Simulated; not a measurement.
**SiH2NClF radical: an energy map over angle H5–N1–Si2 and dihedral H5–N1–Si2–F3**

A grid of calculations on ClFH2NSi, SMILES N[Si](F)Cl, spin multiplicity 2, to see where the energy is lowest and how it rises around there.

Computed with an electronic-structure code. Level: UKS r2SCAN0-D4/def2-SVP.

### Step 1. The system as given

SMILES `N[Si](F)Cl`, 6 atoms, charge 0, spin multiplicity 2.

Atoms are counted from 1 here; the program's logs count them from 0.

Bond lengths: N1–Si2 1.740 Å, N1–H5 1.025 Å, N1–H6 1.025 Å, Si2–F3 1.643 Å, Si2–Cl4 2.093 Å. Angles: Si2–N1–H5 118.1°, Si2–N1–H6 118.0°, H5–N1–H6 110.8°, N1–Si2–F3 105.5°, N1–Si2–Cl4 106.6°, F3–Si2–Cl4 110.2°.

Geometry (Å):

```tsv
atom	x (Å)	y (Å)	z (Å)
N1	-0.45779	0.76167	0.09204
Si2	0.43860	-0.61007	-0.49302
F3	1.99414	-0.34534	-0.03578
Cl4	-0.32990	-2.28981	0.49150
H5	-1.48120	0.72156	0.05522
H6	-0.12165	1.69799	-0.15626
```

This geometry comes from a loose relaxation at PBE in a small basis, which is not shown.

### Step 3. Setting up the map

First coordinate, angle H5–N1–Si2: 9 values from 96.3 to 146.3 °. Second coordinate, dihedral H5–N1–Si2–F3: 9 values from −180 to 140 °, periodic.

Nothing else is relaxed (all other coordinates rigid). Energies count from the relaxed molecule at the same level. Points are written as (first, second).

(The set-up runs are not shown.)

### Step 4. Point (121.3°, −180°)

input.yaml

```yaml
crystal:
  periodic: [false, false, false]
  atoms:
    - { symbol: "N", position_ang: [-0.466123, 0.745753, 0.027652] }
    - { symbol: Si, position_ang: [0.424012, -0.614925, -0.487699] }
    - { symbol: F, position_ang: [1.981129, -0.196865, -0.360546] }
    - { symbol: Cl, position_ang: [0.010142, -2.181013, 0.797688] }
    - { symbol: H, position_ang: [-1.475725, 0.737507, 0.04182] }
    - { symbol: H, position_ang: [-0.092572, 1.677258, -0.091299] }
magnetization:
  spin_polarized: true
  initial_magnetization: 1
basis:
  gaussian: { orbitals: def2-SVP }
hamiltonian:
  xc: { name: r2SCAN0 }
  dispersion: d4
output:
  forces: true
```

Started as:

```
> dft run input.yaml --threads 1 --pin off --max-ram 2560MiB --backend cpu --events-out ev --progress --plain --runs-dir out
```

Further runs follow: all other points of the grid.

Before running it: what results should come out? Wanted: lowest point; highest computed point; dipole moment.

As calculated:

| quantity | value |
| --- | --- |
| lowest point | (121.3°, −180°), 0.5 kJ/mol |
| highest computed point | (96.3°, 100°), 57.9 kJ/mol above the lowest |
| dipole moment (D) | 1.95 at (96.3°, 60°) to 3.21 at (146.3°, −180°); 3.08 at the lowest point |
| time for the whole task | 17 min on 1 thread, shared host |

**Reading.** The lowest computed point is at (121.3°, −180°), 0.5 kJ/mol from the relaxed molecule at the same level. There is a further well near (121.3°, 20°) (4.5 kJ/mol above the lowest at that grid point). The highest computed point, (96.3°, 100°), lies 57.9 kJ/mol above the lowest. On the interpolated surface the easiest way out of the lowest well to the well at (121.3°, 20°) passes a barrier of about 13 kJ/mol. Round the minimum the two coordinates are nearly uncoupled.

Hardware for the timed run behind this: one thread of Arm Neoverse V1. The machine was shared with other jobs. The program was a development build.
